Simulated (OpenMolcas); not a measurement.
**A workflow on F**

We compute a series of 9 runs (ROHF/cc-pVTZ, CASSCF(7,4)/cc-pVTZ, CASPT2(7,4)/cc-pVTZ, CASPT2[IPEA 0](7,4)/cc-pVTZ, SC-NEVPT2(7,4)/cc-pVTZ, PC-NEVPT2(7,4)/cc-pVTZ, MC-PDFT[tPBE](7,4)/cc-pVTZ, MC-PDFT[ftPBE](7,4)/cc-pVTZ, and more) of F. 

Program for the calculation: OpenMolcas 26.06.

### Step 1. The energy at ROHF/cc-pVTZ (run 1)

step1.inp reads:

```
* F Hartree-Fock
>>> EXPORT MOLCAS_PRINT=2
&GATEWAY
BasLib=$CurrDir
Coord
1
bohr
F      0.00000000     0.00000000     0.00000000
Basis=cc-pVTZ
Group=NoSym
&SEWARD
&SCF
UHF
Spin=2
PrOrbitals=1 1
&RASSCF
FileOrb=$Project.UnaOrb
Spin=2
Nactel=1 0 0
Inactive=4
Ras2=1
OutOrbitals=Canonical
OrbListing=NoCore
```

The basis set cc-pVTZ is read from a file made from the Basis Set Exchange's data (not shown).

Command:

```sh
export MOLCAS_MEM=1860
pymolcas step1.inp > step1.log
```

What it wrote:

```text
--- Start Module: gateway ---
[...]
--- Stop Module: gateway /rc=_RC_ALL_IS_WELL_ ---
[...]
      Basis functions           30
[...]
--- Start Module: scf ---
[...]
       Convergence after   9 Iterations
[...]
::    Total SCF energy                                -99.4055248597
[...]
      Total spin, S                                     0.5017057916
[...]
--- Stop Module: scf /rc=_RC_ALL_IS_WELL_ ---
--- Start Module: rasscf ---
[...]
      Number of active orbitals                  1
[...]
      Spin quantum number                      0.5
[...]
      Active orbitals                            1
[...]
      Number of CSFs                             1
[...]
      Number of root(s) required                 1
[...]
      Convergence after  6 iterations
[...]
      printout of CI-coefficients larger than  0.05 for root  1
      energy=     -99.400935
      conf/sym  1     Coeff  Weight
             1  u   1.00000 1.00000
      Natural orbitals and occupation numbers for root  1
      sym 1:   1.000000
      ************************************************************************************************************************
      *                                                    Final results                                                     *
[...]
::    RASSCF root number  1 Total energy:    -99.40093527
[...]
      Total electronic charge=    9.000000
      Total            charge=   -0.000000
[...]
      Dipole Moment (debye):
      Origin of the operator (angstrom)=    0.0000    0.0000    0.0000
                   X= -3.2431E-16               Y=  2.8782E-17               Z=  3.4847E-16           Total=  4.7690E-16
      Quadrupole Moment (debye*angstrom):
[...]
--- Stop Module: rasscf /rc=_RC_ALL_IS_WELL_ ---
[...]
```

Wall time 2.9 s (1 thread of Intel Xeon Platinum 8259CL at 2.50GHz (Skylake/Cascade Lake), shared host); peak memory 0.37 GiB.

### Step 2. The F atom: a single-point energy at CASSCF(7,4)/cc-pVTZ (run 2)

step2.input reads:

```
* F CASSCF

&GATEWAY
  BasLib
  $CurrDir
  Coord
  1
  bohr
  F      0.00000000     0.00000000     0.00000000
  Basis
  cc-pVTZ
  Group
  NoSym

&SEWARD

&RASSCF
  FileOrb
  $CurrDir/step1.RasOrb
  Spin
  2
  Nactel
  7 0 0
  Inactive
  1
  Ras2
  4
  OrbListing
  NoCore
  OrbAppear
  Compact
```

The basis set cc-pVTZ is read from a file made from the Basis Set Exchange's data (not shown).

Run the same way, it converges to -99.40094 Eh (log not shown).

Runs 3 to 4 aren't shown in full; the table further down has their settings and results.

### Step 3. The F atom: the energy at SC-NEVPT2(7,4)/cc-pVTZ (run 5)

step5.input reads:

```
&GATEWAY
  BasLib = $CurrDir
  Coord
  1
  bohr
  F      0.00000000     0.00000000     0.00000000
  Basis = cc-pVTZ
  Group = NoSym

&SEWARD

&RASSCF
  FileOrb = $CurrDir/step2.RasOrb
  Spin = 2
  Nactel = 7 0 0
  Inactive = 1
  Ras2 = 4
  OrbListing = NoCore
  OrbAppear = Compact

&CASPT2
  SC-NEVPT2
  Frozen = 1
```

The basis set cc-pVTZ is read from a file made from the Basis Set Exchange's data (not shown).

Command:

```sh
export MOLCAS_MEM=1860
pymolcas step5.input > step5.log
```

What it wrote:

```text
--- Start Module: gateway ---
[...]
--- Stop Module: gateway /rc=_RC_ALL_IS_WELL_ ---
[...]
      Basis functions           30
[...]
--- Start Module: rasscf ---
[...]
      Number of active orbitals                  4
[...]
      Spin quantum number                      0.5
[...]
      Active orbitals                            4
[...]
      Number of CSFs                             4
[...]
      Number of root(s) required                 1
[...]
      Convergence after  4 iterations
[...]
      printout of CI-coefficients larger than  0.05 for root  1
      energy=     -99.400935
      conf/sym  1111     Coeff  Weight
             1  222u   1.00000 1.00000
      Natural orbitals and occupation numbers for root  1
      sym 1:   2.000000   2.000000   2.000000   1.000000
      ************************************************************************************************************************
      *                                                    Final results                                                     *
[...]
::    RASSCF root number  1 Total energy:    -99.40093527
[...]
      Total electronic charge=    9.000000
      Total            charge=   -0.000000
[...]
      Dipole Moment (debye):
      Origin of the operator (angstrom)=    0.0000    0.0000    0.0000
                   X= -3.2430E-16               Y=  2.8782E-17               Z=  3.4847E-16           Total=  4.7690E-16
      Quadrupole Moment (debye*angstrom):
[...]
--- Stop Module: rasscf /rc=_RC_ALL_IS_WELL_ ---
--- Start Module: caspt2 ---
[...]
      E2 (Variational):          -0.1851651919
[...]
      E2 (Variational):          -0.1847958143
      Total energy:             -99.5857310865
[...]
      Reference weight:           0.97531
[...]
::    SC-NEVPT2 Root  1     Total energy:    -99.58573109
[...]
--- Stop Module: caspt2 /rc=_RC_ALL_IS_WELL_ ---
[...]
```

It took 2.3 s on 1 thread of Intel Xeon Platinum 8259CL at 2.50GHz (Skylake/Cascade Lake), shared host; peak memory 0.37 GiB.

Runs 6 to 8 aren't shown in full; the table further down has their settings and results.

### Step 4. The F atom: the energy at MRCI(7,4)/cc-pVTZ (run 9)

step9.input reads:

```
>>> EXPORT MOLCAS_PRINT=2
&GATEWAY
BASLIB
$CurrDir
COORD
1
bohr
F      0.00000000     0.00000000     0.00000000
BASIS
cc-pVTZ
GROUP
NoSym
&SEWARD
&RASSCF
FILEORB
$CurrDir/step2.RasOrb
SPIN
2
NACTEL
7 0 0
INACTIVE
1
RAS2
4
ORBLISTING
NoCore
ORBAPPEAR
Compact
&MOTRA
LUMORB
FROZEN
1
&GUGA
ELECTRONS
7
SPIN
2
INACTIVE
0
ACTIVE
4
CIALL
1
&MRCI
SDCI
```

The basis set cc-pVTZ is read from a file made from the Basis Set Exchange's data (not shown).

Run the same way, it converges to -99.61239 Eh (log not shown).

### Step 5. Overview of the runs

```
run                        level   active rule  inactive  energy (Eh)  dipole moment (D) of the reference  wall time
  1                 ROHF/cc-pVTZ             –         –   -99.400935                                0.00      2.9 s
  2          CASSCF(7,4)/cc-pVTZ  full valence         1   -99.400935                                0.00      2.2 s
  3          CASPT2(7,4)/cc-pVTZ  full valence         1   -99.608579                                0.00      2.4 s
  4  CASPT2[IPEA 0](7,4)/cc-pVTZ  full valence         1   -99.610948                                0.00      2.3 s
  5       SC-NEVPT2(7,4)/cc-pVTZ  full valence         1   -99.585731                                0.00      2.3 s
  6       PC-NEVPT2(7,4)/cc-pVTZ  full valence         1   -99.586100                                0.00      2.4 s
  7   MC-PDFT[tPBE](7,4)/cc-pVTZ  full valence         1   -99.646756                                0.00      2.5 s
  8  MC-PDFT[ftPBE](7,4)/cc-pVTZ  full valence         1   -99.677642                                0.00      2.5 s
  9            MRCI(7,4)/cc-pVTZ  full valence         1   -99.612387                                0.00      2.5 s
```

### Step 6. Results

```
                                     quantity         value
                  F atom, run 9: total energy  -99.61239 Eh
F atom, run 9: dipole moment (CASSCF density)        0.00 D
```

In words: Below the ROHF energy at the same shape and in the same basis (cc-pVTZ): CASSCF(7,4) +0.0 mEh; CASPT2(7,4) -207.6 mEh; CASPT2[IPEA 0](7,4) -210.0 mEh; SC-NEVPT2(7,4) -184.8 mEh; PC-NEVPT2(7,4) -185.2 mEh; MRCI(7,4) -211.5 mEh. Active-space methods hold only the correlation inside their space unless a perturbation or CI step follows. All runs together took 22 s, the longest 2.9 s.
